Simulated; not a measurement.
# Mo3C2: one candidate structure, part 2 of 3

Aim: relax Mo3C2 from this start, La2O3 type (P321, No. 150), and see where it ends.

DFT PBE, scalar-relativistic, plane waves, PAW. The steps go on from the part before.

## Step 4: Coarse relaxation

File input.yaml:

```yaml
crystal:
  lattice:
    - [4.9452426125, 0.0, 0.0]
    - [-2.4726213062, 4.2827057303, 0.0]
    - [0.0, 0.0, 2.8554626084]
  atoms:
    - { symbol: Mo, position: [0.3353285817, 0.3353285817, 0.5] }
    - { symbol: Mo, position: [0.6646714183, 0.0, 0.5] }
    - { symbol: Mo, position: [0.0, 0.6646714183, 0.5] }
    - { symbol: C, position: [0.3333333333, 0.6666666667, 0.0] }
    - { symbol: C, position: [0.6666666667, 0.3333333333, 0.0] }
basis:
  ecutwfc: 420
kpoints:
  mp_grid: { grid: [6, 6, 6] }
hamiltonian:
  xc: pbe
scf:
  occupations: { method: gaussian, width: 0.1 }
  lower_state_search: "off"
output:
  forces: true
  stress: true
  eigenvalues: true
relax:
  adjacent_minimum: "off"
  f_tol: 0.04
  max_steps: 70
  cell: { stress_tol: 0.4 }
```

On the command line:

```sh
$ dft run input.yaml --threads 1 --pin off --max-ram 2560MiB --backend cpu --events-out ev --progress --plain --runs-dir out
```

Standard output:

```text
Warning: RAYON_NUM_THREADS=1 ignored (pool sized by the plan → 1); use --threads N
Engine: dft, aarch64-unknown-linux-gnu
Pseudopotentials: kind: paw
Pseudopotential: Mo, paw, valence charge 14, recommended cutoff 420 eV (normal), Mo.paw
Pseudopotential: C, paw, valence charge 4, recommended cutoff 420 eV (normal), C.paw
Functional definition: PBE
  parameter kappa = 0.804
  parameter beta = 0.06672455060314922
  exchange = pbe_x(kappa = kappa, mu = beta*pi^2/3)
  correlation = pbe_c(beta = beta)
Crystal: 5 atoms, lattice volume = 60.476 Å³
Basis set: ecut = 420 eV, 1155 PW (Γ), exchange–correlation on 72×72×40 points (8 copies of the dense FFT grid, shifted against one another)
Bands: 30, of which v1, the nominal top of the filled ones, is band 25 counted from 1 (24 counted from 0)
Symmetry: 12 space group operations
Space group: P-62m (ITA 189), of the structure as read, at distance tolerance 3.9e-5 Å
k-points: 28 of 216 (time reversal used)
Non-local potential: Mo, projectors of the file, l = 0: 3, l = 1: 2, l = 2: 2, l = 3: 1
Non-local potential: C, projectors of the file, l = 0: 2, l = 1: 2, l = 2: 1
PAW form: soft (Blöchl's): semilocal exchange-correlation on the pseudo side does not see the compensation charge
PAW one-centre angular grid: Mo, 590 points (default); XC on 64 Gauss nodes
PAW one-centre angular grid: C, 110 points (default); XC on 64 Gauss nodes
Initial density: superposition of atomic densities (neutral atoms: chi_scale 0, normalization atom), corrected by the library's trained network
Initial wavefunctions: pseudopotential atomic-orbital guess
Functional: x = pbe(κ = 0.804, μ = 0.2195149727645171), c = pbe(β = 0.06672455060314922)
SCF iter   1: F=—  HF=-15368.599160 eV  |F-HF|=—  |Δ(HF+E_count)|=         —  Δρ=1.03e-2  dr2=3.39e-2  ethr=1.77e-3  ⟨swp⟩=5.0  Hψ=3262  notcnv=0
preconditioner: auto → Kerker (q_TF=auto, 2.643 Å⁻¹)  [metal: Δε(μ)=0.061 eV  Ē_g=6.030 eV  σ=0.100 eV  W_gap=0.33  n_scr=14 (ndim 8)  ℏωp=24.3 eV  f_vac=0.000  D(μ)=4.57/eV (n_scr^D=56)]
SCF iter   2: F=—  HF=-15368.598667 eV  |F-HF|=—  |Δ(HF+E_count)|=   4.93e-4  Δρ=5.88e-3  dr2=1.03e-2  ethr=6.77e-5  ⟨swp⟩=1.2  Hψ=1069  notcnv=0
SCF iter   3: F=—  HF=-15368.598863 eV  |F-HF|=—  |Δ(HF+E_count)|=   1.97e-4  Δρ=8.52e-4  dr2=3.69e-4  ethr=2.07e-5  ⟨swp⟩=2.3  Hψ=1241  notcnv=0
SCF iter   4: F=—  HF=-15368.598838 eV  |F-HF|=—  |Δ(HF+E_count)|=   2.58e-5  Δρ=2.10e-4  dr2=2.55e-5  ethr=7.39e-7  ⟨swp⟩=2.5  Hψ=1169  notcnv=0
SCF iter   5: F=—  HF=-15368.598861 eV  |F-HF|=—  |Δ(HF+E_count)|=   2.37e-5  Δρ=4.76e-5  dr2=1.54e-6  ethr=5.09e-8  ⟨swp⟩=2.4  Hψ=1091  notcnv=0
SCF iter   6: F=-15368.598861 eV  HF=-15368.598861 eV  |F-HF|=1.43e-8  |Δ(HF+E_count)|=   3.06e-8  Δρ=1.03e-5  dr2=6.80e-8  ethr=2.00e-10  ⟨swp⟩=4.5  Hψ=3586  notcnv=0
SCF 1 converged in 6 iterations: F = -15368.598861 eV  dr2 = 6.80e-8
relax step   1: F+E_penalty+E_count = -15368.59886127 eV  Δ(F+E_penalty+E_count) = +0.000e0 eV  max|allowed force component| = 1.685e-1 eV/Å  Δτ_max = 0.0000 Å  P = +0.900 GPa  Ω = 60.476 Å³  (6 SCF iters, dr2 threshold 1.00e-7 eV, accepted)
Crystal: 5 atoms, lattice volume = 60.352 Å³
Initial density: handed on by an earlier stage of this run
Initial wavefunctions: those handed on with the density
iter 1 solved again at ethr=8.89e-6 eV; its pass at ethr=3.10e-3 eV (dr2=4.44e-3 eV) is discarded
SCF iter   1: F=—  HF=-15368.603112 eV  |F-HF|=—  |Δ(HF+E_count)|=         —  Δρ=2.95e-3  dr2=4.24e-3  ethr=8.89e-6  ⟨swp⟩=2.5  Hψ=3958  notcnv=0
preconditioner: auto → Kerker (q_TF=auto, 2.644 Å⁻¹)  [metal: Δε(μ)=0.042 eV  Ē_g=6.035 eV  σ=0.100 eV  W_gap=0.23  n_scr=14 (ndim 8)  ℏωp=24.4 eV  f_vac=0.000  D(μ)=4.86/eV (n_scr^D=56)]
SCF iter   2: F=—  HF=-15368.602626 eV  |F-HF|=—  |Δ(HF+E_count)|=   4.86e-4  Δρ=1.57e-3  dr2=1.15e-3  ethr=8.48e-6  ⟨swp⟩=1.4  Hψ=890  notcnv=0
SCF iter   3: F=—  HF=-15368.602450 eV  |F-HF|=—  |Δ(HF+E_count)|=   1.76e-4  Δρ=2.84e-4  dr2=6.87e-5  ethr=2.30e-6  ⟨swp⟩=2.1  Hψ=1057  notcnv=0
SCF iter   4: F=—  HF=-15368.602466 eV  |F-HF|=—  |Δ(HF+E_count)|=   1.58e-5  Δρ=7.03e-5  dr2=3.10e-6  ethr=1.37e-7  ⟨swp⟩=2.0  Hψ=1103  notcnv=0
iter 5 did not close the SCF: its close was put off for the readings that it lacked (scf_convergence_deferred on its scf_iter line)
SCF iter   5: F=-15368.602465 eV  HF=-15368.602465 eV  |F-HF|=7.05e-8  |Δ(HF+E_count)|=   7.02e-7  Δρ=1.49e-5  dr2=1.66e-7  ethr=6.19e-9  ⟨swp⟩=2.0  Hψ=1135  notcnv=0
SCF iter   6: F=-15368.602465 eV  HF=-15368.602465 eV  |F-HF|=4.41e-9  |Δ(HF+E_count)|=   3.05e-8  Δρ=3.75e-6  dr2=1.15e-8  ethr=3.32e-10  ⟨swp⟩=2.6  Hψ=2827  notcnv=0
SCF 2 converged in 6 iterations: F = -15368.602465 eV  dr2 = 1.15e-8
relax step   2: F+E_penalty+E_count = -15368.60246528 eV  Δ(F+E_penalty+E_count) = -3.604e-3 eV  max|allowed force component| = 6.967e-3 eV/Å  Δτ_max = 0.0144 Å  P = +0.389 GPa  Ω = 60.352 Å³  energy of the carried Pulay correction = +1.523e-4 eV  (6 SCF iters, dr2 threshold 5.00e-7 eV, accepted)
Crystal: 5 atoms, lattice volume = 60.528 Å³
Basis set: ecut = 420 eV, 1179 PW (Γ), exchange–correlation on 72×72×40 points (8 copies of the dense FFT grid, shifted against one another)
iter 1 solved again at ethr=5.55e-7 eV; its pass at ethr=3.10e-3 eV (dr2=2.77e-4 eV) is discarded
SCF iter   1: F=—  HF=-15368.602269 eV  |F-HF|=—  |Δ(HF+E_count)|=         —  Δρ=5.54e-4  dr2=2.53e-4  ethr=5.55e-7  ⟨swp⟩=2.0  Hψ=4110  notcnv=0
preconditioner: auto → Kerker (q_TF=auto, 2.643 Å⁻¹)  [metal: Δε(μ)=0.032 eV  Ē_g=6.025 eV  σ=0.100 eV  W_gap=0.18  n_scr=26 (ndim 8)  ℏωp=24.3 eV  f_vac=0.000  D(μ)=4.79/eV (n_scr^D=56)]
SCF iter   2: F=—  HF=-15368.602253 eV  |F-HF|=—  |Δ(HF+E_count)|=   1.51e-5  Δρ=2.22e-4  dr2=3.71e-5  ethr=5.06e-7  ⟨swp⟩=2.0  Hψ=1111  notcnv=0
SCF iter   3: F=—  HF=-15368.602247 eV  |F-HF|=—  |Δ(HF+E_count)|=   6.31e-6  Δρ=5.38e-5  dr2=1.33e-6  ethr=7.43e-8  ⟨swp⟩=2.0  Hψ=1155  notcnv=0
iter 4 did not close the SCF: its close was put off for the readings that it lacked (scf_convergence_deferred on its scf_iter line)
SCF iter   4: F=-15368.602247 eV  HF=-15368.602247 eV  |F-HF|=1.24e-8  |Δ(HF+E_count)|=   7.72e-8  Δρ=7.90e-6  dr2=4.24e-8  ethr=2.66e-9  ⟨swp⟩=2.1  Hψ=1154  notcnv=0
iter 5 did not close the SCF: its close was put off for the readings that it lacked (scf_convergence_deferred on its scf_iter line)
SCF iter   5: F=-15368.602247 eV  HF=-15368.602247 eV  |F-HF|=4.18e-10  |Δ(HF+E_count)|=   4.31e-9  Δρ=1.62e-6  dr2=1.87e-9  ethr=8.49e-11  ⟨swp⟩=2.8  Hψ=1476  notcnv=0
SCF iter   6: F=-15368.602247 eV  HF=-15368.602247 eV  |F-HF|=2.91e-11  |Δ(HF+E_count)|=  8.55e-11  Δρ=4.68e-7  dr2=1.46e-10  ethr=3.73e-12  ⟨swp⟩=1.0  Hψ=2025  notcnv=0
SCF 3 converged in 6 iterations: F = -15368.602247 eV  dr2 = 1.46e-10
relax step   3: F+E_penalty+E_count = -15368.60224701 eV  Δ(F+E_penalty+E_count) = +2.183e-4 eV  max|allowed force component| = 6.726e-3 eV/Å  Δτ_max = 0.0010 Å  P = -0.385 GPa  Ω = 60.528 Å³  energy of the carried Pulay correction = -6.348e-5 eV  (6 SCF iters, dr2 threshold 4.49e-7 eV, rejected (line search))
Crystal: 5 atoms, lattice volume = 60.430 Å³
iter 1 solved again at ethr=1.48e-7 eV; its pass at ethr=3.10e-3 eV (dr2=7.39e-5 eV) is discarded
SCF iter   1: F=—  HF=-15368.602453 eV  |F-HF|=—  |Δ(HF+E_count)|=         —  Δρ=2.98e-4  dr2=6.79e-5  ethr=1.48e-7  ⟨swp⟩=2.0  Hψ=4131  notcnv=0
preconditioner: auto → Kerker (q_TF=auto, 2.643 Å⁻¹)  [metal: Δε(μ)=0.037 eV  Ē_g=6.037 eV  σ=0.100 eV  W_gap=0.21  n_scr=26 (ndim 8)  ℏωp=24.4 eV  f_vac=0.000  D(μ)=4.80/eV (n_scr^D=56)]
SCF iter   2: F=—  HF=-15368.602470 eV  |F-HF|=—  |Δ(HF+E_count)|=   1.72e-5  Δρ=1.26e-4  dr2=1.04e-5  ethr=1.36e-7  ⟨swp⟩=2.0  Hψ=1107  notcnv=0
SCF iter   3: F=—  HF=-15368.602468 eV  |F-HF|=—  |Δ(HF+E_count)|=   2.21e-6  Δρ=3.16e-5  dr2=4.58e-7  ethr=2.08e-8  ⟨swp⟩=2.0  Hψ=1145  notcnv=0
SCF iter   4: F=—  HF=-15368.602469 eV  |F-HF|=—  |Δ(HF+E_count)|=   1.51e-6  Δρ=4.44e-6  dr2=1.23e-8  ethr=9.17e-10  ⟨swp⟩=2.2  Hψ=1187  notcnv=0
iter 5 did not close the SCF: its close was put off for the readings that it lacked (scf_convergence_deferred on its scf_iter line)
SCF iter   5: F=-15368.602469 eV  HF=-15368.602469 eV  |F-HF|=1.60e-10  |Δ(HF+E_count)|=   1.21e-9  Δρ=9.92e-7  dr2=6.60e-10  ethr=2.46e-11  ⟨swp⟩=2.7  Hψ=1354  notcnv=0
SCF iter   6: F=-15368.602469 eV  HF=-15368.602469 eV  |F-HF|=1.46e-11  |Δ(HF+E_count)|=  2.91e-11  Δρ=2.68e-7  dr2=5.18e-11  ethr=1.32e-12  ⟨swp⟩=2.0  Hψ=2687  notcnv=0
SCF 4 converged in 6 iterations: F = -15368.602469 eV  dr2 = 5.18e-11
relax step   4: F+E_penalty+E_count = -15368.60246904 eV  Δ(F+E_penalty+E_count) = -3.759e-6 eV  max|allowed force component| = 1.521e-4 eV/Å  Δτ_max = 0.0003 Å  P = +0.033 GPa  Ω = 60.430 Å³  energy of the carried Pulay correction = +5.663e-5 eV  (6 SCF iters, accepted)
Initial wavefunctions: pseudopotential atomic-orbital guess (no wavefunctions were taken with the density)
iter 1 solved again at ethr=6.10e-8 eV; its pass at ethr=3.10e-3 eV (dr2=3.05e-5 eV) is discarded
SCF iter   1: F=—  HF=-15368.602381 eV  |F-HF|=—  |Δ(HF+E_count)|=         —  Δρ=8.07e-6  dr2=3.67e-9  ethr=6.10e-8  ⟨swp⟩=3.5  Hψ=5526  notcnv=0
eigensolver tolerance schedule: the retry pair's looser diagonalisation over-reported the residual by 8321.77 of it (diagonalisation noise at 0.20 of the residual, at the tolerance the schedule requests for it); recorded, not acted on — ethr = c·dr2/N_el stays at c = 1.0e-1
preconditioner: auto → Kerker (q_TF=auto, 2.643 Å⁻¹)  [metal: Δε(μ)=0.037 eV  Ē_g=6.036 eV  σ=0.100 eV  W_gap=0.20  n_scr=26 (ndim 8)  ℏωp=24.4 eV  f_vac=0.000  D(μ)=4.80/eV (n_scr^D=56)]
SCF iter   2: F=—  HF=-15368.602408 eV  |F-HF|=—  |Δ(HF+E_count)|=   2.71e-5  Δρ=4.29e-6  dr2=1.17e-9  ethr=7.33e-12  ⟨swp⟩=3.1  Hψ=1885  notcnv=0
iter 3 did not close the SCF: its close was put off for the readings that it lacked (scf_convergence_deferred on its scf_iter line)
SCF iter   3: F=-15368.602408 eV  HF=-15368.602408 eV  |F-HF|=1.27e-10  |Δ(HF+E_count)|=   1.27e-8  Δρ=6.05e-7  dr2=1.94e-10  ethr=2.34e-12  ⟨swp⟩=3.0  Hψ=1628  notcnv=0
iter 4 did not close the SCF: its close was put off for the readings that it lacked (scf_convergence_deferred on its scf_iter line)
SCF iter   4: F=-15368.602408 eV  HF=-15368.602408 eV  |F-HF|=1.82e-11  |Δ(HF+E_count)|=  7.28e-12  Δρ=2.38e-7  dr2=2.50e-11  ethr=1.00e-12  ⟨swp⟩=1.1  Hψ=843  notcnv=0
iter 5 did not close the SCF: its close was put off for the readings that it lacked (scf_convergence_deferred on its scf_iter line)
SCF iter   5: F=-15368.602408 eV  HF=-15368.602408 eV  |F-HF|=3.64e-12  |Δ(HF+E_count)|=    0.00e0  Δρ=2.93e-8  dr2=6.98e-13  ethr=1.00e-12  ⟨swp⟩=1.0  Hψ=840  notcnv=0
iter 6 did not close the SCF: its close was put off for the readings that it lacked (scf_convergence_deferred on its scf_iter line)
SCF iter   6: F=-15368.602408 eV  HF=-15368.602408 eV  |F-HF|=3.64e-12  |Δ(HF+E_count)|=    0.00e0  Δρ=1.11e-8  dr2=8.55e-14  ethr=1.00e-12  ⟨swp⟩=1.0  Hψ=840  notcnv=0
SCF iter   7: F=-15368.602408 eV  HF=-15368.602408 eV  |F-HF|=1.82e-12  |Δ(HF+E_count)|=  1.82e-12  Δρ=3.04e-9  dr2=4.33e-15  ethr=1.00e-12  ⟨swp⟩=1.0  Hψ=1802  notcnv=0
SCF 5 converged in 7 iterations: F = -15368.602408 eV  dr2 = 4.33e-15
relax step   5: F+E_penalty+E_count = -15368.60240815 eV  Δ(F+E_penalty+E_count) = +6.089e-5 eV  max|allowed force component| = 1.438e-4 eV/Å  Δτ_max = 0.0000 Å  P = +0.032 GPa  Ω = 60.430 Å³  stress off target by 4.05e-2 GPa  SCF on the basis re-selected at this cell (its energy is not comparable with the rows above)  (7 SCF iters)
basis re-selected at this cell: Δ(F+E_penalty+E_count) = +6.089e-5 eV, ΔP = -0.002 GPa vs the last step (what re-selecting the basis moved, of the pressure what is left beyond the Pulay correction that the steps carried, after the strain that the cell walked since its last selection, with what the two solves' SCF thresholds leave and, on support functions, any second-order correction that the steps lacked; it is no measure of the basis error at this ecutwfc). This SCF's stress stands 4.05e-2 GPa from its target on what of the cell is left free (relax.cell.stress_tol is 4.00e-1 GPa) and its largest allowed force component is 1.44e-4 eV/Å (relax.f_tol is 4.00e-2 eV/Å): within both
SCF converged after 7 iterations
Free energy (F): -15368.602408 eV
Harris-Foulkes:  -15368.602408 eV  (|F-HF|=1.82e-12)
Internal energy: -15368.578413 eV  (E = F + TS)
E sigma→0 (E₀):  -15368.590411 eV
Entropy (-TS):   -0.023995 eV (-4.799 meV/atom)
Fermi energy:    18.822436 eV
--- Per-component energies (eV) ---
  E_band       = -183.781551
  E_kinetic    = 1501.010184
  E_local      = -2751.058008  (includes V_loc(G=0)·N_el)
  E_nonlocal   = 480.234637
  E_hartree    = 918.137716
  E_xc         = -647.175793
  E_vxc        = -807.106478  (∫ρ·V_xc dr)
  E_paw        = -9800.783770  (= ΣΔE_a)
  E_vpaw       = -443.137471  (= ΣTr[D̂ρ^β])
  E_aug_tail   = 0.000155  (compensation charges beyond the density's cutoff)
  E_ewald      = -5068.943533
  E_smearing   = -0.023995  (= −TS)
  E_closure    = 0.000000  (closes the sum)
  Σ components = -15368.602408   (vs F -15368.602408, Δ=0.00e0)
--- Forces (eV/Å), atoms counted from 1 ---
  atom   1  Mo     0.00007190     0.00012453     0.00000000
  atom   2  Mo    -0.00014380     0.00000000     0.00000000
  atom   3  Mo     0.00007190    -0.00012453    -0.00000000
  atom   4  C     -0.00000000     0.00000000     0.00000000
  atom   5  C     -0.00000000     0.00000000     0.00000000
  max |Σ_I F_I| component: 1.94e-16 eV/Å
--- Stress (GPa, compression-positive) ---
        0.040470      -0.000000       0.000000
       -0.000000       0.040470       0.000000
        0.000000       0.000000       0.014640
  P = ⅓ Tr σ = 0.0319 GPa (0.319 kbar)
--- Band table (eV; the first three rows and the last of 28) ---
  k-point 0: bands = ["-42.5576", "-42.3978", "-42.3978", "-16.8720", "-16.7745", "-16.7745", "-16.7725", "-16.4076", "-16.2523", "-16.2523", "-16.0982", "-16.0982", "5.8067", "8.5602", "13.3419", "13.3419", "14.5170", "14.8021", "14.8051", "14.8051", "15.6539", "16.3865", "16.8896", "16.8896", "18.7511", "18.7511", "19.9635", "19.9635", "21.0313", "21.0313"]
  k-point 1: bands = ["-42.5395", "-42.3809", "-42.3809", "-16.8439", "-16.7523", "-16.7503", "-16.7503", "-16.5949", "-16.4188", "-16.4188", "-16.0827", "-16.0827", "6.2776", "8.3662", "13.5881", "13.5881", "13.9321", "14.2903", "14.7470", "14.7470", "15.7871", "16.5262", "17.1966", "17.1966", "17.9939", "17.9939", "20.1015", "20.1015", "21.3888", "21.3888"]
  k-point 2: bands = ["-42.5032", "-42.3469", "-42.3469", "-16.9620", "-16.7869", "-16.7434", "-16.7434", "-16.7048", "-16.6993", "-16.6993", "-16.0517", "-16.0517", "7.3489", "7.9425", "12.4673", "12.7352", "12.7352", "13.6704", "16.0876", "16.0876", "16.1323", "16.9691", "17.8031", "17.8031", "18.0058", "18.0058", "19.4371", "19.4371", "21.4518", "21.9976"]
  k-point 27: bands = ["-42.3823", "-42.3823", "-42.3813", "-16.9880", "-16.9880", "-16.9607", "-16.7779", "-16.7779", "-16.7043", "-16.2191", "-16.1914", "-16.1914", "7.6186", "7.6186", "12.6126", "12.6126", "13.1801", "14.8165", "14.9266", "14.9266", "15.4672", "17.7412", "17.7412", "17.7740", "19.1813", "19.1813", "19.5036", "20.6818", "20.8048", "20.8048"]
--- Relaxed structure (4 steps of the walk, 3 accepted, 1 SCFs on fresh bases) ---
  F+E_penalty+E_count = -15368.60240815 eV   max|allowed force component| = 1.438e-4 eV/Å   (the final SCF, on the basis selected at the relaxed cell)
  cell:  # Å, volume = 60.4298 Å³
    - [4.940258073568687, -2.8838374126996357e-11, -2.578079203365147e-34]
    - [-2.470129036759369, 4.278388992976074, -4.6208360075617503e-35]
    - [-1.4886243898592015e-34, -1.1675485410660404e-34, 2.85904520737363]
  atoms:
    - { symbol: Mo, position: [0.3324822055181238, 0.33248220551812385, 0.5] }
    - { symbol: Mo, position: [0.6675177944818763, -5.355308245645732e-20, 0.5] }
    - { symbol: Mo, position: [2.1888622235189864e-35, 0.6675177944818763, 0.5] }
    - { symbol: C, position: [0.33333333333333326, 0.6666666666666666, 1.0691058840368783e-50] }
    - { symbol: C, position: [0.6666666666666667, 0.3333333333333333, 1.0691058840368783e-50] }
```

Wall time 22 s (1 thread of Arm Neoverse V2, shared host); peak memory 0.36 GiB.

The steps of the relaxation:

| step | E - E(step 1) (eV/cell) | largest force component (eV/Å) | pressure (GPa) | volume (Å³) |
| --- | --- | --- | --- | --- |
| 1 | 0.0000 | 0.1685 | 0.90 | 60.48 |
| 2 | -0.0036 | 0.0070 | 0.39 | 60.35 |
| 3 | -0.0034 | 0.0067 | -0.38 | 60.53 |
| 4 | -0.0036 | 0.0002 | 0.03 | 60.43 |
| 5 | -0.0035 | 0.0001 | 0.03 | 60.43 |

Step 1 is the start. Step 5 repeats the geometry before it on a plane-wave basis chosen anew for that cell, so its energy need not be comparable with the rows above. Step 3 was tried and not accepted.

|  | before | after | change |
| --- | --- | --- | --- |
| a (Å) | 4.945 | 4.940 | -0.1 % |
| b (Å) | 4.945 | 4.940 | -0.1 % |
| c (Å) | 2.855 | 2.859 | +0.1 % |
| volume (Å³/atom) | 12.10 | 12.09 | -0.1 % |
| shortest distance (Å) | 2.177 | 2.182 | +0.2 % |
| space group (0.01 Å) | P-62m | P-62m | same |

Forces and stress were held to the start's 12 operations: a distortion of lower symmetry was not tested.

(Continued in part 3 of 3.)
